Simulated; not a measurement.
# EuCuO2 (NaFeO2 type): bands and what follows from them

Aim: the bands of EuCuO2 (NaFeO2 type) near the Fermi level, with what follows from them: effective masses.

Method: DFT PBE+U (U_eff = 5 eV on Eu 4f), scalar-relativistic, plane waves, PAW.

3 further runs of the same task are left out: 1 that didn't finish, 2 set aside as unsound or not needed.

## (1) Starting point

It takes space group R-3m (No. 166, trigonal). The conventional cell has a = 3.457 Å, b = 3.457 Å, c = 18.824 Å, α = 90.00°, β = 90.00°, γ = 120.00°. Around Cu (site symmetry -3m) lie 6 O at 2.74 Å. Eu (site symmetry -3m) is surrounded by 6 O at 2.36 Å. Around O (site symmetry 3m) lie 3 Eu at 2.36 Å and 3 Cu at 2.74 Å.

Coordinates:

```cif
data_structure
_symmetry_space_group_name_H-M 'P 1'
_symmetry_Int_Tables_number 1
_cell_length_a 6.5844
_cell_length_b 6.5844
_cell_length_c 6.5844
_cell_angle_alpha 30.436
_cell_angle_beta 30.436
_cell_angle_gamma 30.436
_cell_volume 64.93
loop_
_atom_site_label
_atom_site_type_symbol
_atom_site_fract_x
_atom_site_fract_y
_atom_site_fract_z
_atom_site_occupancy
Cu1 Cu 0.50000 0.50000 0.50000 1
Eu1 Eu 0.00000 0.00000 0.00000 1
O1 O 0.26670 0.26670 0.26670 1
O2 O 0.73330 0.73330 0.73330 1
```

An earlier run on this cell at PBE+U (U_eff = 5 eV on Eu 4f) gave -5.91 GPa at 16.233 Å³/atom (10×10×10 mesh), gap on the mesh 0.14 eV, moments in the atoms' spheres Eu 5.96; O -0.07 μB. The cell is stretched at this level.

## (2) Bands on a fine mesh

Contents of input.yaml:

```yaml
crystal:
  lattice:
    - [1.7283740407, 0.9978772177, 6.2746573117]
    - [-1.7283740407, 0.9978772177, 6.2746573117]
    - [0.0, -1.9957544353, 6.2746573117]
  atoms:
    - { symbol: Cu, position: [0.5, 0.5, 0.5] }
    - { symbol: Eu, position: [0.0, 0.0, 0.0], spin: 6.55 }
    - { symbol: O, position: [0.2667, 0.2667, 0.2667] }
    - { symbol: O, position: [0.7333, 0.7333, 0.7333] }
basis:
  ecutwfc: 420
  ecutrho_ratio: 4
kpoints:
  mp_grid: { grid: [10, 10, 10] }
hamiltonian:
  xc: pbe
  hubbard: { sites: [{ species: Eu, l: f, u_eff: 5.0 }] }
scf:
  occupations: { method: gaussian, width: 0.05 }
  lower_state_search: "off"
output:
  forces: true
  stress: true
  eigenvalues: true
  populations: true
  hubbard: { sites: [{ species: Eu, l: f }] }
  eigenstates:
    nscf_kmesh: { grid: [16, 16, 16] }
    de_dk: true
    e_range: [-2.5, 2.638529430387]
  write_density: true
  write_potential: true
  elf: true
  volumetric_format: npy
magnetization:
  spin_polarized: true
checkpoint:
  read: start.run
  write: ck
  compress: false
  write_wavefunctions: false
  write_every: 100000
```

The run starts from a saved state of the same cell, the folder start.run.

On the command line:

```sh
$ dft run input.yaml --threads 4 --pin off --max-ram 9216MiB --backend cpu --events-out ev --progress --plain --runs-dir out
```

Output:

```text
Warning: checkpoint.read: spin seed differs: saved 06418c28d2b8…, current 49bdddeb0525…; the loaded state replaces the seed-built initial guess (but the starting_ns of a DFT+U solve that opens without the state's occupation matrices), so the run may converge into the producing seed's basin, or, where the symmetry group that follows from this deck's starting moments and starting_ns does not hold the saved magnetisation, lose that magnetisation at its first build. Where atoms have moved since the state was saved, this difference can also decide whether moments are moved with them. A self-consistent run of this deck without the state starts from its starting moments and, under a DFT+U term, its starting_ns
Warning: checkpoint.read: basis.fft_grid_basis: the saved state records [[1, 0, -1], [0, 1, -1], [0, 0, 1]]; without it this run's FFT boxes would lie on [[1, -1, 0], [0, 1, 0], [0, -1, 1]]; this run lays them on the saved basis, on which the saved density and orbitals are stored
Warning: RAYON_NUM_THREADS=4 ignored (pool sized by the plan → 4); use --threads N
Cu: projections on atomic orbitals take those of the free atom [Ne] 3s2 3p6 3d10 4s1, of charge +0.00 (hamiltonian.pseudopotentials.projection_atoms); the dataset's partial waves leave at most 2.0e-6 of an orbital's norm unspanned inside its sphere
Eu: projections on atomic orbitals take those of the free atom [Kr 4d10] 4f7 5s2 5p6 5d0 6s2, of charge +0.00 (hamiltonian.pseudopotentials.projection_atoms); the dataset's partial waves leave at most 1.0e-3 of an orbital's norm unspanned inside its sphere
O: projections on atomic orbitals take those of the free atom [He] 2s2 2p4, of charge +0.00 (hamiltonian.pseudopotentials.projection_atoms); the dataset's partial waves leave at most 1.9e-8 of an orbital's norm unspanned inside its sphere
Engine: dft, aarch64-unknown-linux-gnu
Pseudopotentials: kind: paw
Pseudopotential: Cu, paw, valence charge 19, recommended cutoff 420 eV (normal), Cu.paw
Pseudopotential: Eu, paw, valence charge 17, recommended cutoff 420 eV (normal), Eu.paw
Pseudopotential: O, paw, valence charge 6, recommended cutoff 420 eV (normal), O.paw
Functional definition: PBE
  parameter kappa = 0.804
  parameter beta = 0.06672455060314922
  exchange = pbe_x(kappa = kappa, mu = beta*pi^2/3)
  correlation = pbe_c(beta = beta)
Crystal: 4 atoms, lattice volume = 64.932 Å³
Basis set: ecut = 420 eV, 1245 PW (Γ), FFT grids on a1−a3, a2−a3, a3, exchange–correlation on 48×48×90 points (8 copies of the dense FFT grid, shifted against one another)
Bands: 33, of which v1, the nominal top of the filled ones, is band 24 counted from 1 (23 counted from 0)
Symmetry: 12 space group operations
Space group: R-3m (ITA 166), of the structure as read, at distance tolerance 4.0e-5 Å
Magnetic group: BNS 166.97 (UNI 1327), of the structure as read, at distance tolerance 4.0e-5 Å
k-points: 116 of 1000
Non-local potential: Cu, projectors of the file, l = 0: 3, l = 1: 2, l = 2: 3, l = 3: 1
Non-local potential: Eu, projectors of the file, l = 0: 3, l = 1: 2, l = 2: 2, l = 3: 3
Non-local potential: O, projectors of the file, l = 0: 2, l = 1: 2, l = 2: 1
PAW form: soft (Blöchl's): semilocal exchange-correlation on the pseudo side does not see the compensation charge
PAW one-centre angular grid: Cu, 590 points (default); XC on 64 Gauss nodes
PAW one-centre angular grid: Eu, 590 points (default); XC on 64 Gauss nodes
PAW one-centre angular grid: O, 110 points (default); XC on 64 Gauss nodes
Initial density: read from a saved state, or passed on in memory by an earlier SCF of this step, an earlier step, the calling program or the single point that the run made first
Stability of the state it starts from, as read at its close in the collinear treatment: not read negative (Ritz values of 1 − χ₀K, real part plus size of imaginary part, from 0.85 to 2.9, by its mixing steps under the symmetry group of the SCF that read it); nothing settles its magnetic order
Starting moments: Σ|m| = 6.55 μB on 1 of 4 sites; this step starts from the density that it was given
Initial wavefunctions: pseudopotential atomic-orbital guess
Functional: x = pbe(κ = 0.804, μ = 0.2195149727645171), c = pbe(β = 0.06672455060314922)
iter 1 solved again at ethr=1.36e-8 eV; its pass at ethr=3.10e-3 eV (dr2=6.55e-6 eV) is discarded
SCF iter   1: F=—  HF=-16526.373314 eV  |F-HF|=—  |Δ(HF+E_count)|=         —  Δρ=1.21e-5 (↑1.21e-5 ↓4.96e-6)  dr2=9.74e-8  dr2_m=3.01e-8  M=6.000 μB ∫|m|=6.377 μB  β_m=0.30  ethr=1.36e-8  ⟨swp⟩=4.0  Hψ=53478  notcnv=0
preconditioner: auto → Resta (q_TF=auto, 2.594 Å⁻¹)  ε∞=7.5  [insulator: Δε(μ)=0.139 eV  Ē_g=11.129 eV  σ=0.050 eV  W_gap=0.92  n_scr=22 (ndim 8)  ℏωp=28.4 eV  f_vac=0.024  D(μ)=0.01/eV (n_scr^D=0)  ε∞_Penn≈7.5]
spin=Collinear: Resta preconditioning applied to the charge; magnetization (m = ρ↑ − ρ↓) channel mixes plain (no charge-response kernel on spin).
SCF iter   2: F=—  HF=-16526.373315 eV  |F-HF|=—  |Δ(HF+E_count)|=   1.06e-6  Δρ=5.22e-6 (↑4.52e-6 ↓5.22e-6)  dr2=1.50e-8  dr2_m=8.48e-9  M=6.000 μB ∫|m|=6.377 μB  β_m=0.37  ethr=2.03e-10  ⟨swp⟩=2.3  Hψ=11543  notcnv=0
SCF iter   3: F=—  HF=-16526.373315 eV  |F-HF|=—  |Δ(HF+E_count)|=   8.69e-9  Δρ=6.05e-6 (↑6.05e-6 ↓2.71e-6)  dr2=2.55e-8  dr2_m=7.88e-9  M=6.000 μB ∫|m|=6.377 μB  β_m=0.42  ethr=3.13e-11  ⟨swp⟩=2.1  Hψ=10843  notcnv=0
SCF iter   4: F=—  HF=-16526.373315 eV  |F-HF|=—  |Δ(HF+E_count)|=   6.60e-9  Δρ=2.00e-6 (↑2.00e-6 ↓1.41e-6)  dr2=4.39e-9  dr2_m=3.89e-10  M=6.000 μB ∫|m|=6.377 μB  β_m=0.36  ethr=3.13e-11  ⟨swp⟩=2.0  Hψ=11898  notcnv=0
SCF iter   5: F=—  HF=-16526.373315 eV  |F-HF|=—  |Δ(HF+E_count)|=  3.64e-11  Δρ=8.85e-7 (↑8.85e-7 ↓6.47e-7)  dr2=6.81e-10  dr2_m=1.41e-10  M=6.000 μB ∫|m|=6.377 μB  β_m=0.68  ethr=9.16e-12  ⟨swp⟩=2.0  Hψ=9337  notcnv=0
SCF iter   6: F=—  HF=-16526.373315 eV  |F-HF|=—  |Δ(HF+E_count)|=  4.80e-10  Δρ=8.41e-7 (↑8.41e-7 ↓3.43e-7)  dr2=8.15e-10  dr2_m=6.67e-11  M=6.000 μB ∫|m|=6.377 μB  β_m=0.84  ethr=1.42e-12  ⟨swp⟩=2.4  Hψ=12411  notcnv=0
SCF iter   7: F=—  HF=-16526.373315 eV  |F-HF|=—  |Δ(HF+E_count)|=  9.09e-11  Δρ=2.68e-7 (↑2.68e-7 ↓1.38e-7)  dr2=7.53e-11  dr2_m=8.51e-12  M=6.000 μB ∫|m|=6.377 μB  β_m=0.85  ethr=1.42e-12  ⟨swp⟩=2.1  Hψ=8999  notcnv=0
SCF iter   8: F=—  HF=-16526.373315 eV  |F-HF|=—  |Δ(HF+E_count)|=  3.64e-12  Δρ=1.11e-7 (↑1.11e-7 ↓7.86e-8)  dr2=1.89e-11  dr2_m=5.98e-13  M=6.000 μB ∫|m|=6.377 μB  β_m=0.86  ethr=1.00e-12  ⟨swp⟩=1.0  Hψ=7656  notcnv=0
SCF iter   9: F=-16526.373315 eV  HF=-16526.373315 eV  |F-HF|=3.64e-12  |Δ(HF+E_count)|=  3.64e-12  Δρ=6.40e-8 (↑6.40e-8 ↓3.46e-8)  dr2=4.71e-12  dr2_m=4.79e-13  M=6.000 μB ∫|m|=6.377 μB  ethr=1.00e-12  ⟨swp⟩=6.2  Hψ=32535  notcnv=0
SCF 1 converged in 9 iterations: F = -16526.373315 eV  dr2 = 4.71e-12
NSCF: frozen V_eff on 417 k-points
SCF converged after 9 iterations
Magnetization: 6.0000 μB (27.0000 up, 21.0000 down)
Absolute magnetization: 6.3767 μB (∫|ρ↑−ρ↓|, with the PAW one-centre terms)
Spin contamination: 0.0774 ħ² per cell (⟨S²⟩ above its minimum at these occupations)
Per-site moments (μB) at R_I (Å): [(-0.040038546920043355, 1.1318460034114162), (5.955354357145398, 0.9723382138183675), (-0.06887429786534519, 0.9723382138183678), (-0.06887429786534582, 0.9723382138183675)]
Free energy (F): -16526.373315 eV
Harris-Foulkes:  -16526.373315 eV  (|F-HF|=3.64e-12)
Internal energy: -16526.373300 eV  (E = F + TS)
E sigma→0 (E₀):  -16526.373308 eV
Entropy (-TS):   -0.000015 eV (-0.004 meV/atom)
Fermi energy:    9.187991 eV
--- Per-component energies (eV) ---
  E_band       = -506.734313
  E_kinetic    = 1015.674617
  E_local      = -7517.672649  (includes V_loc(G=0)·N_el)
  E_nonlocal   = 940.941908
  E_hartree    = 3167.722830
  E_xc         = -419.238376
  E_vxc        = -512.378459  (∫ρ·V_xc dr)
  E_hubbard    = 0.556992  (on-site DFT+U / exact-exchange correction)
  E_vhub       = -14.364305  (the Hubbard potential's part of the band-sum identity)
  E_paw        = -8365.469209  (= ΣΔE_a)
  E_vpaw       = -754.386074  (= ΣTr[D̂ρ^β])
  E_aug_tail   = 0.005007  (compensation charges beyond the density's cutoff)
  E_ewald      = -5348.894419
  E_smearing   = -0.000015  (= −TS)
  E_closure    = 0.000000  (closes the sum)
  Σ components = -16526.373315   (vs F -16526.373315, Δ=0.00e0)
--- Forces (eV/Å), atoms counted from 1 ---
  atom   1  Cu    -0.00000000    -0.00000000    -0.00000000
  atom   2  Eu    -0.00000000    -0.00000000    -0.00000000
  atom   3  O      0.00000000    -0.00000000    -0.02594226
  atom   4  O      0.00000000     0.00000000     0.02594226
  max |Σ_I F_I| component: 6.94e-18 eV/Å
--- Stress (GPa, compression-positive) ---
       -0.665901       0.000000       0.000000
       -0.000000      -0.665901      -0.000000
        0.000000      -0.000000     -16.392027
  P = ⅓ Tr σ = -5.9079 GPa (-59.079 kbar)
--- Band table (eV; the first three rows and the last of 232) ---
  k-point 0 ↑: bands = ["-101.0871", "-58.5388", "-58.5388", "-58.4963", "-32.1877", "-11.3269", "-10.2492", "-10.2492", "-7.6860", "-6.2880", "4.6400", "4.6414", "4.6414", "4.8751", "4.9868", "5.0746", "5.0746", "6.1600", "6.1600", "6.9550", "8.2944", "8.2944", "8.3380", "8.5547", "8.5547", "8.7895", "8.7895", "9.2380", "9.9460", "14.0305", "14.0305", "14.3305", "14.8683"]
  k-point 1 ↑: bands = ["-101.0871", "-58.5389", "-58.5388", "-58.4963", "-32.1779", "-11.2721", "-10.4777", "-10.2740", "-7.4873", "-6.3835", "4.6248", "4.6543", "4.7136", "4.8344", "4.9943", "5.0764", "5.1625", "6.0872", "6.2558", "7.0607", "7.7740", "8.1606", "8.3899", "8.5478", "8.5894", "8.8300", "8.8398", "9.6758", "9.9699", "13.7360", "14.2190", "14.3409", "14.8907"]
  k-point 2 ↑: bands = ["-101.0871", "-58.5393", "-58.5389", "-58.4963", "-32.1517", "-11.1478", "-10.9315", "-10.3384", "-7.1292", "-6.5927", "4.6146", "4.6852", "4.7580", "4.7642", "5.0218", "5.0867", "5.4518", "6.0972", "6.4439", "7.0118", "7.2298", "7.9109", "8.4336", "8.5886", "8.6597", "8.8889", "8.9011", "9.9385", "10.2873", "13.2604", "14.4061", "14.7392", "15.1671"]
  k-point 115 ↓: bands = ["-101.1362", "-58.5868", "-58.5868", "-58.5441", "-29.5113", "-10.0175", "-8.2251", "-8.2251", "-7.6976", "-5.6950", "5.4698", "5.6229", "6.2724", "6.2724", "7.4524", "7.4524", "8.3843", "8.5541", "8.5541", "8.8818", "8.8818", "10.5316", "13.0272", "13.8330", "14.3532", "14.6317", "14.6317", "14.6435", "14.8137", "14.8137", "14.8676", "14.9262", "14.9262"]
Occupation matrices written to <dir>
--- Löwdin populations: 4 sites ---
  site symbol       q [e]    m [muB]
     0     Cu     18.2859    -0.0354
     1     Eu     16.2995     6.1493
     2      O      6.6290    -0.0736
     3      O      6.6290    -0.0736
  spilling = 0.003264 (of n_electrons = 48.000000)
--- Occupation matrices: 1 shell (run DFT+U table (all-electron-ortho-atomic); ε = 1.09e-4) ---
  Eu1 f_4F: site group D3d (-3m)
  Eu1 f_4F up     Tr n = 6.1203  λ = 0.148 0.994 0.994 0.996 0.996 0.996 0.996  [z3 0.53 (T1u 0.99) A2u(1.00) | 2× z(x2-y2) 0.35 (T1u 0.98) Eu(1.00) | 3× x(x2-3y2) 0.33 (T2u 0.99) Eu(0.67) | y(3x2-y2) 0.53 (A2u 0.99) A2u(1.00)]
  Eu1 f_4F dn     Tr n = 0.0710  λ = 0.001 0.006 0.006 0.008 0.015 0.015 0.022  [z3 0.59 (A2u 1.00) A2u(1.00) | 2× xz2 0.43 (T2u 1.00) Eu(1.00) | x(x2-3y2) 1.00 (T2u 1.00) A1u(1.00) | 2× z(x2-y2) 0.43 (T1u 1.00) Eu(1.00) | y(3x2-y2) 0.59 (T1u 1.00) A2u(1.00)]
  Tr n, λ and their labels are of the run-group-symmetrised matrices; stabiliser: 12 of 24 elements of G0×{1,Θ} (closed), max defect 4.5e-15 at τ = 2.3e-5
--- Fermi surface from the table of eigenstates not read: on its mesh, or on one of the eight of every second point, the electrons fill whole bands (an insulator's do; a metal wants a denser output.eigenstates.nscf_kmesh) ---
```

Run time: 22 s. Hardware: 4 threads of Arm Neoverse V2, shared host; peak memory 1.5 GiB.

In short: volume 16.233 Å³/atom, pressure -5.91 GPa, gap on the mesh 0.14 eV, moments in the atoms' spheres Eu 5.96; O -0.07 μB.

Axes a, b and c in the maps are those of this run's conventional cell (a, b, c = 3.457, 3.457, 18.824 Å).

Density in a lattice plane of the grid's cell (edges 3.46 and 18.82 Å, at 0.000 of the third edge), which holds Cu and Eu and O.

Ten even steps from '0' (0.03 e/Å³) to '9' (64.25 e/Å³):
```
000000
000000
000000
000000
000000
000000
000000
000000
000000
900000
000000
000000
000000
000000
000000
000000
000000
000000
000000
200000
```
Columns run along the first of these edges and rows up along the second, over one cell in 6 and 20 even steps from the bottom left corner. Atoms in the plane (fractional): Cu at (1.00, 0.50), Eu at (0.00, 0.00), O at (0.00, 0.27), O at (1.00, 0.73).

ELF in the same plane.

Ten even steps from ' ' (0.00) to '@' (0.91):
```
**--..**..--
    ::--::  
      ..    
::..  ..  ..
**@@--  --@@
%%##..::..##
..  ::--::  
    --==--  
..    ..    
@@--..  ..--
..    ..    
    --==--  
..  ::--::  
%%##..::..##
**@@--  --@@
::..  ..  ..
      ..    
    ::--::  
**--..**..--
  %%::  ::%%
```
Columns run along the first of these edges and rows up along the second, over one cell in 6 and 20 even steps from the bottom left corner. Atoms in the plane (fractional): Cu at (1.00, 0.50), Eu at (0.00, 0.00), O at (0.00, 0.27), O at (1.00, 0.73).

Both are smooth fields of the valence electrons: close to the nuclei they are not physical.

Spin density (up less down) in a lattice plane of the grid's cell (edges 3.46 and 18.82 Å, at 0.000 of the third edge), which holds Cu and Eu and O.

Values in e/Å³, 12 rows by 6 columns:
```
 0.00  0.00  0.00  0.00  0.00  0.00
 0.00  0.00  0.00  0.00  0.00  0.00
-0.08 -0.02  0.00  0.00  0.00 -0.02
 0.00  0.01  0.04  0.07  0.04  0.01
 0.00  0.00  0.00  0.00  0.00  0.00
-0.16 -0.01  0.00  0.00  0.00 -0.01
 0.00  0.00  0.00  0.00  0.00  0.00
 0.00  0.01  0.04  0.07  0.04  0.01
-0.08 -0.02  0.00  0.00  0.00 -0.02
 0.00  0.00  0.00  0.00  0.00  0.00
 0.00  0.00  0.00  0.00  0.00  0.00
16.23  2.01  0.04  0.01  0.04  2.01
```
Columns run along the first of these edges and rows up along the second, over one cell in 6 and 12 even steps from the bottom left corner. Atoms in the plane (fractional): Cu at (1.00, 0.50), Eu at (0.00, 0.00), O at (0.00, 0.27), O at (1.00, 0.73).

Maxima of ELF outside the ion cores: 0.83 in the shell around O, 0.6 Å from O.

(Part 1 of 2 ends here.)
